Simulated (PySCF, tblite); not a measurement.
**C₇H₁₂B₂O: geometry, infrared bands and NMR shifts**

Aim: predict the infrared bands and NMR shifts of C₇H₁₂B₂O (`BCO/C(C#C)=C\B(C)C`).

Programs: tblite 0.8.0 and PySCF 2.14.0, with density-fitted response routines of our own. Each step states its level of theory. These are calculated values for one molecule in the gas phase, unless marked as measured. Atoms are numbered from 0 throughout.

### 1 The molecule as given

22 atoms, charge 0, multiplicity 1; geometry from: force field or distance geometry start.

Bonds of the start (Å): B0–C1 1.60, C1–O2 1.41, O2–C3 1.42, C3–C4 1.43, C4–C5 1.21, C3–C6 1.34, C6–B7 1.58, B7–C8 1.60, B7–C9 1.60, B0–H10 1.18, B0–H11 1.19, C1–H12 1.12, C1–H13 1.11, C5–H14 1.07, C6–H15 1.08, C8–H16 1.11, C8–H17 1.11, C8–H18 1.11, C9–H19 1.11, C9–H20 1.10, C9–H21 1.11.

### 2 Geometry optimisation with GFN2-xTB

What the job is given:

```
{"job": {"kind": "relax", "xc": "GFN2-xTB", "basis": "xTB"}, "charge": 0, "multiplicity": 1}
B      2.715500    -2.119200    -0.229000
C      2.440300    -0.574800    -0.525300
O      1.070500    -0.304700    -0.330100
C      0.492900     0.975500    -0.515800
C      1.314900     2.089300    -0.890100
C      1.998200     3.025800    -1.225700
C     -0.817100     1.169200    -0.319900
B     -1.855400     0.062900     0.116200
C     -1.446600    -1.467100     0.374900
C     -3.387600     0.496700     0.291000
H      3.141800    -2.815100    -1.077300
H      2.446100    -2.574200     0.833300
H      3.045400     0.028800     0.200800
H      2.748600    -0.348700    -1.562600
H      2.603500     3.856100    -1.506900
H     -1.226800     2.162400    -0.447800
H     -2.337700    -2.059700     0.667800
H     -1.021800    -1.905100    -0.551100
H     -0.708400    -1.511800     1.201500
H     -3.447100     1.286000     1.072500
H     -4.016500    -0.357900     0.592300
H     -3.763400     0.905000    -0.673200
```

Run with:

```
> OMP_NUM_THREADS=1 python probes_run.py task.json out
```

This one command runs all jobs of the session in turn.

Output:

```text
step      E/eV     max force
  0    -748.24025    1.873
  1    -748.37559    0.899
  2    -748.43465    0.598
  3    -748.46688    0.391
  4    -748.48008    0.339
  5    -748.48583    0.898
  6    -748.49817    0.398
  7    -748.50997    0.394
  8    -748.52192    0.282
  9    -748.52763    0.193
 10    -748.53695    0.225
 11    -748.54310    0.228
 12    -748.54875    0.144
 13    -748.55259    0.143
 14    -748.55561    0.125
 15    -748.55789    0.146
 16    -748.56015    0.146
 17    -748.56280    0.143
 18    -748.56599    0.165
 19    -748.56974    0.208
 20    -748.57431    0.208
 21    -748.57991    0.170
 22    -748.58647    0.190
 23    -748.59411    0.208
 24    -748.60219    0.265
 25    -748.60986    0.279
 26    -748.61865    0.234
 27    -748.62763    0.184
 28    -748.63496    0.185
 29    -748.63585    0.297
 30    -748.64244    0.151
 31    -748.64514    0.127
 32    -748.65303    0.141
 33    -748.65511    0.150
 34    -748.66108    0.151
 35    -748.66487    0.170
 36    -748.66997    0.185
 37    -748.67373    0.153
 38    -748.67629    0.112
 39    -748.67811    0.089
 40    -748.67928    0.082
 41    -748.68047    0.074
 42    -748.68135    0.077
 43    -748.68228    0.067
 44    -748.68318    0.078
 45    -748.68424    0.095
 46    -748.68541    0.085
 47    -748.68653    0.070
 48    -748.68739    0.053
 49    -748.68804    0.057
 50    -748.68863    0.058
 51    -748.68927    0.058
 52    -748.68982    0.040
 53    -748.69019    0.061
 54    -748.69046    0.032
 55    -748.69075    0.035
 56    -748.69099    0.034
 57    -748.69141    0.046
 58    -748.69185    0.046
 59    -748.69227    0.040
 60    -748.69263    0.045
 61    -748.69308    0.043
 62    -748.69367    0.051
 63    -748.69433    0.047
 64    -748.69482    0.032
 65    -748.69505    0.030
 66    -748.69519    0.027
 67    -748.69536    0.029
 68    -748.69553    0.023
 69    -748.69566    0.019
 70    -748.69574    0.022
 71    -748.69581    0.020
 72    -748.69590    0.018
 73    -748.69599    0.017
 74    -748.69607    0.017
 75    -748.69613    0.017
 76    -748.69619    0.017
 77    -748.69624    0.018
 78    -748.69631    0.021
 79    -748.69638    0.022
 80    -748.69647    0.025
 81    -748.69658    0.024
 82    -748.69668    0.020
 83    -748.69674    0.021
 84    -748.69680    0.023
 85    -748.69688    0.021
 86    -748.69697    0.019
 87    -748.69706    0.020
 88    -748.69712    0.016
 89    -748.69716    0.013
 90    -748.69720    0.014
 91    -748.69724    0.018
 92    -748.69730    0.018
 93    -748.69738    0.022
 94    -748.69749    0.033
 95    -748.69763    0.034
 96    -748.69776    0.024
 97    -748.69784    0.016
 98    -748.69790    0.015
 99    -748.69794    0.015
100    -748.69799    0.015
101    -748.69803    0.013
102    -748.69806    0.012
103    -748.69808    0.011
104    -748.69811    0.012
105    -748.69813    0.011
106    -748.69815    0.011
107    -748.69817    0.016
108    -748.69820    0.039
109    -748.69825    0.030
110    -748.69831    0.020
111    -748.69841    0.012
112    -748.69844    0.011
113    -748.69849    0.015
114    -748.69852    0.018
115    -748.69855    0.016
116    -748.69858    0.015
117    -748.69862    0.015
118    -748.69867    0.014
119    -748.69872    0.017
120    -748.69875    0.009
```

Hardware: 1 thread of Intel Xeon Platinum 8259CL at 2.50GHz, shared host.

The steps of the relaxation: (not every step is listed)

| step | energy from step 0 (eV) | largest force (eV/Å) |
| --- | --- | --- |
| 0 | 0.0000 | 1.8731 |
| 1 | -0.1353 | 0.8989 |
| 2 | -0.1944 | 0.5978 |
| 3 | -0.2266 | 0.3909 |
| 4 | -0.2398 | 0.3387 |
| 5 | -0.2456 | 0.8977 |
| 6 | -0.2579 | 0.3976 |
| 7 | -0.2697 | 0.3940 |
| 8 | -0.2817 | 0.2824 |
| 18 | -0.3257 | 0.1648 |
| 28 | -0.3947 | 0.1855 |
| 38 | -0.4360 | 0.1116 |
| 48 | -0.4471 | 0.0526 |
| 58 | -0.4516 | 0.0456 |
| 68 | -0.4553 | 0.0230 |
| 78 | -0.4561 | 0.0209 |
| 88 | -0.4569 | 0.0164 |
| 98 | -0.4577 | 0.0149 |
| 108 | -0.4580 | 0.0385 |
| 115 | -0.4583 | 0.0164 |
| 116 | -0.4583 | 0.0148 |
| 117 | -0.4584 | 0.0154 |
| 118 | -0.4584 | 0.0140 |
| 119 | -0.4585 | 0.0175 |
| 120 | -0.4585 | 0.0091 |

Distances of close pairs at the start and the end, largest changes first:

| bond | before (Å) | after (Å) | change (Å) |
| --- | --- | --- | --- |
| O2–C3 | 1.417 | 1.352 | -0.065 |
| C6–B7 | 1.579 | 1.539 | -0.040 |
| B0–C1 | 1.596 | 1.569 | -0.028 |
| B7–C8 | 1.605 | 1.577 | -0.028 |
| C9–H21 | 1.112 | 1.090 | -0.022 |
| B0–H11 | 1.187 | 1.164 | -0.022 |
| C9–H19 | 1.112 | 1.090 | -0.022 |
| C8–H16 | 1.110 | 1.088 | -0.022 |

The end geometry stands in the next job.

### 3 Harmonic vibrations with GFN2-xTB

What the job is given:

```
{"job": {"kind": "ir", "xc": "GFN2-xTB", "basis": "xTB"}, "charge": 0, "multiplicity": 1}
B      2.927710    -2.024380    -0.288771
C      2.398995    -0.574245    -0.568852
O      1.010133    -0.412705    -0.313321
C      0.470579     0.815164    -0.484358
C      1.312995     1.890968    -0.881012
C      2.015984     2.808936    -1.209629
C     -0.849732     1.055403    -0.283641
B     -1.930418     0.050737     0.152676
C     -1.580411    -1.462413     0.427089
C     -3.404713     0.606525     0.318150
H      4.057051    -2.230813    -0.495610
H      2.218723    -2.855445     0.113732
H      2.971725     0.146610     0.037816
H      2.614964    -0.291540    -1.612378
H      2.605512     3.628998    -1.494915
H     -1.134707     2.087167    -0.460016
H     -2.434200    -2.067773     0.723343
H     -1.132079    -1.921785    -0.452473
H     -0.825449    -1.543413     1.207683
H     -3.432155     1.419610     1.043606
H     -4.128476    -0.140363     0.635115
H     -3.762442     1.034144    -0.618514
```

Output:

```text
mode    cm-1     km/mol
  1     -49.6      1.31
  2      36.4      0.25
  3      56.8      1.46
  4      75.8      1.51
  5      93.5      0.31
  6     110.0      1.10
  7     121.9      0.46
  8     127.3      2.36
  9     204.8      0.06
 10     220.1      8.64
 11     258.7      0.57
 12     271.6      0.47
 13     300.2      0.34
 14     360.3      0.12
 15     406.1      4.84
 16     466.7      0.38
 17     552.3      0.19
 18     564.7      0.11
 19     573.1     12.42
 20     672.5      6.23
 21     675.1     22.19
 22     701.0      2.16
 23     725.4      3.54
 24     751.6      1.59
 25     834.7      0.06
 26     853.2     52.22
 27     854.2    169.36
 28     883.4      6.58
 29     894.4    164.36
 30     914.3      3.83
 31     958.1     15.31
 32    1080.7     90.90
 33    1111.2      7.33
 34    1171.8     86.32
 35    1187.0    158.90
 36    1188.9    221.95
 37    1221.3    226.31
 38    1293.6      6.03
 39    1338.3    117.39
 40    1385.3     40.37
 41    1393.6      8.07
 42    1426.9     35.46
 43    1484.2      0.19
 44    1489.8      3.90
 45    1497.4      0.87
 46    1500.9      5.03
 47    1565.6    368.17
 48    2235.6      6.70
 49    2670.6     81.92
 50    2724.4     80.82
 51    2830.1     30.00
 52    2871.2     50.35
 53    2995.5     32.83
 54    3006.8     38.66
 55    3010.1     20.43
 56    3023.0     31.06
 57    3029.0     19.54
 58    3035.0     50.25
 59    3037.2     90.50
 60    3388.4      5.49
```

The strongest bands and the atoms that carry them (share of the mass-weighted mode):

| cm⁻¹ | km/mol | atoms |
| --- | --- | --- |
| 854 | 169.4 | H11 30 %, B0 27 %, H10 24 % |
| 894 | 164.4 | B7 25 %, H19 11 %, H21 11 %, H18 10 % |
| 1081 | 90.9 | C1 33 %, O2 26 %, B7 12 % |
| 1187 | 158.9 | H12 33 %, H13 22 %, C3 14 %, B7 12 % |
| 1189 | 221.9 | H13 23 %, C3 20 %, B7 17 %, H12 14 % |
| 1221 | 226.3 | B7 50 %, H15 26 % |
| 1338 | 117.4 | H15 38 %, C3 38 % |
| 1566 | 368.2 | C3 50 %, C6 46 % |

### 4 Nuclear shieldings: PBE0/pcSseg-1

The job, as its differences from that of step 3:

```diff
@@ -1,2 +1,2 @@
-{"job": {"kind": "ir", "xc": "GFN2-xTB", "basis": "xTB"}, "charge": 0, "multiplicity": 1}
+{"job": {"kind": "nmr", "xc": "PBE0", "basis": "pcSseg-1"}, "charge": 0, "multiplicity": 1}
 B      2.927710    -2.024380    -0.288771
```

Method: GIAO PBE0/pcSseg-1 NMR shielding, non-relativistic, gas phase.

Output:

```text
coarse grid: 18304 points
cycle   1  E = -398.0422658603  dE =  1.188e+00  |g| = 7.300e-01  |ddm| = 4.216e+00
cycle   2  E = -397.9591468808  dE =  8.312e-02  |g| = 9.477e-01  |ddm| = 1.550e+00
cycle   3  E = -398.1633476725  dE = -2.042e-01  |g| = 1.529e-01  |ddm| = 9.243e-01
cycle   4  E = -398.1690257598  dE = -5.678e-03  |g| = 5.829e-02  |ddm| = 1.814e-01
cycle   5  E = -398.1697125024  dE = -6.867e-04  |g| = 2.845e-02  |ddm| = 6.278e-02
cycle   6  E = -398.1698759633  dE = -1.635e-04  |g| = 5.758e-03  |ddm| = 2.443e-02
cycle   7  E = -398.1698822528  dE = -6.289e-06  |g| = 2.920e-03  |ddm| = 6.388e-03
final grid: 176544 points
cycle   8  E = -398.2376528157  dE = -5.300e-05  |g| = 1.266e-02  |ddm| = 6.501e-02
cycle   9  E = -398.2376046402  dE =  4.818e-05  |g| = 1.959e-02  |ddm| = 2.260e-02
cycle  10  E = -398.2376844933  dE = -7.985e-05  |g| = 4.102e-03  |ddm| = 1.496e-02
cycle  11  E = -398.2376887852  dE = -4.292e-06  |g| = 6.562e-04  |ddm| = 3.333e-03
cycle  12  E = -398.2376888691  dE = -8.390e-08  |g| = 1.948e-04  |ddm| = 6.382e-04
cycle  13  E = -398.2376888754  dE = -6.309e-09  |g| = 7.109e-05  |ddm| = 1.938e-04
cycle  14  E = -398.2376888765  dE = -1.113e-09  |g| = 2.558e-05  |ddm| = 8.029e-05
cycle  15  E = -398.2376888767  dE = -1.725e-10  |g| = 5.778e-06  |ddm| = 2.721e-05
converged SCF energy = -398.2376888767

GIAO shielding tensors (ppm)
atom      isotropic    diamagn.    paramagn.     s11        s22        s33       span
  0 B       12.378     190.363    -177.985    -61.987    -28.141    127.261    189.247
  1 C      107.324     244.804    -137.480     89.707     90.905    141.359     51.652
  2 O      183.297     404.238    -220.942     64.034    213.171    272.685    208.650
  3 C       24.820     252.031    -227.211    -64.751     49.926     89.286    154.037
  4 C      102.886     254.942    -152.056      2.278     11.159    295.221    292.943
  5 C       92.598     259.303    -166.705     37.956     43.234    196.604    158.648
  6 C       57.408     257.284    -199.876    -65.204     87.967    149.462    214.666
  7 B       29.112     188.153    -159.041    -39.075      4.057    122.354    161.429
  8 C      169.025     253.609     -84.585    155.233    173.226    178.614     23.381
  9 C      171.156     251.683     -80.527    157.768    167.918    187.783     30.016
 10 H       23.902      27.955      -4.052     16.621     26.984     28.102     11.481
 11 H       23.490      29.093      -5.603     15.619     26.847     28.002     12.383
 12 H       26.686      28.415      -1.728     23.103     25.030     31.926      8.823
 13 H       26.724      27.968      -1.244     23.272     24.649     32.250      8.978
 14 H       28.599      34.324      -5.725     24.648     25.186     35.963     11.315
 15 H       25.360      33.254      -7.894     21.097     23.440     31.544     10.447
 16 H       30.573      30.898      -0.325     26.422     29.623     35.673      9.250
 17 H       30.415      33.396      -2.982     25.798     30.897     34.549      8.751
 18 H       30.428      33.794      -3.366     25.818     30.860     34.606      8.788
 19 H       30.880      29.795       1.085     26.981     29.724     35.934      8.953
 20 H       30.783      29.507       1.276     26.794     29.914     35.642      8.848
 21 H       30.881      29.313       1.568     26.989     29.704     35.950      8.961
```

It took 89 s on 1 thread of Intel Xeon Platinum 8259CL at 2.50GHz, shared host; peak memory 1.1 GiB.

Shifts follow as δ = σ(reference) − σ, with reference shieldings (ppm) from runs at the same level and on the same kind of geometry: 1H TMS 31.72, 13C TMS 186.9, 17O H2O 336.1, 11B BF3·OEt2 100.1. The references are single molecules in the gas phase, so shifts against H2O, NH3, PH3, H3PO4 or CFCl3 are not on the usual liquid scales and can be off by tens of ppm. Atoms listed in one row are averaged.

| atoms | environment | σ (ppm) | δ (ppm) | δ scaled to CDCl3 |
| --- | --- | --- | --- | --- |
| C3 | alkene carbon bearing oxygen | 24.8 | 162.1 | 156.3 |
| C6 | β carbon of an enol-ether or enamine type C=C | 57.4 | 129.5 | 124.5 |
| C5 | terminal alkyne carbon | 92.6 | 94.3 | 90.1 |
| C4 | alkyne carbon | 102.9 | 84.0 | 80.1 |
| C1 | sp3 CH2 bonded to B and O | 107.3 | 79.6 | 75.8 |
| C8, C9 | methyl carbon bonded to B | 170.1 | 16.8 | 14.5 |
| H10, H11 | hydrogen on a boron bonded to C | 23.70 | 8.02 | – |
| H15 | hydrogen on a β carbon of an enol-ether or enamine type C=C | 25.36 | 6.36 | 6.10 |
| H12, H13 | hydrogen on an sp3 CH2 bonded to B and O | 26.70 | 5.01 | 4.83 |
| H14 | hydrogen on a terminal alkyne carbon | 28.60 | 3.12 | 3.04 |
| H16, H17, H18, H19, H20, H21 | hydrogen on a methyl carbon bonded to B | 30.66 | 1.06 | 1.10 |
| B0 | boron bonded to C, 2 H | 12.4 | 87.7 | – |
| B7 | boron bonded to 3 C | 29.1 | 71.0 | – |
| O2 | ether oxygen | 183.3 | 152.8 | – |

The scaled column applies a straight-line fit of computed shieldings to shifts measured in CDCl3 (root-mean-square error 0.16 ppm for H, 1.9 ppm for C).

Charges from the same density, by scheme (e):

| atoms | Mulliken | IAO | Hirshfeld | ESP fit |
| --- | --- | --- | --- | --- |
| B0 | 0.21 | 0.09 | 0.18 | 0.40 |
| C1 | -0.15 | -0.21 | -0.06 | -0.08 |
| O2 | -0.47 | -0.31 | -0.07 | -0.21 |
| C3 | 0.18 | 0.23 | 0.10 | 0.41 |
| C4 | 0.27 | -0.05 | -0.04 | 0.02 |
| C5 | -0.34 | -0.21 | -0.08 | -0.43 |
| C6 | -0.35 | -0.32 | -0.15 | -0.84 |
| B7 | 0.47 | 0.29 | 0.18 | 0.85 |
| C8, C9 | -0.51 | -0.57 | -0.20 | -0.71 |

Mayer bond orders: B0–C1 1.01, C1–O2 0.83, O2–C3 1.06, C3–C4 1.02, C4–C5 2.35, C3–C6 1.66, C6–B7 1.02, B7–C8 1.06, B7–C9 1.02.

### 5 What came out

```
                                                               quantity                                     value
                              strongest single infrared mode (GFN2-xTB)                     1566 cm⁻¹, 368 km/mol
                                           zero-point energy (GFN2-xTB)                            105.4 kcal/mol
13C shifts against TMS (PBE0/pcSseg-1, means over atoms taken as alike)  162.1, 129.5, 94.3, 84.0, 79.6, 16.8 ppm
 1H shifts against TMS (PBE0/pcSseg-1, means over atoms taken as alike)          8.02, 6.36, 5.01, 3.12, 1.06 ppm
                            11B shifts against BF3·OEt2 (PBE0/pcSseg-1)                            87.7, 71.0 ppm
                                 17O shifts against H2O (PBE0/pcSseg-1)                                 152.8 ppm
```

What this shows: The optimisation took 120 steps and gained 0.459 eV; among the close pairs (by a distance rule), O2–C3 changed most, from 1.417 to 1.352 Å. The lowest mode is imaginary (50i cm⁻¹), so the xTB geometry is not a minimum. The strongest single mode, at 1566 cm⁻¹, moves mainly C3 and C6. GFN2-xTB is a fitted tight-binding method: band positions and strengths are rough. Its intensities can rank the bands wrongly. C3 (alkene carbon bearing oxygen) lies farthest downfield among carbon, at 162.1 ppm; an sp2 carbon further deshielded by the attached heteroatom. At PBE0/pcSseg-1: The largest span, 293 ppm, is at C4, where the paramagnetic term is -152 ppm.
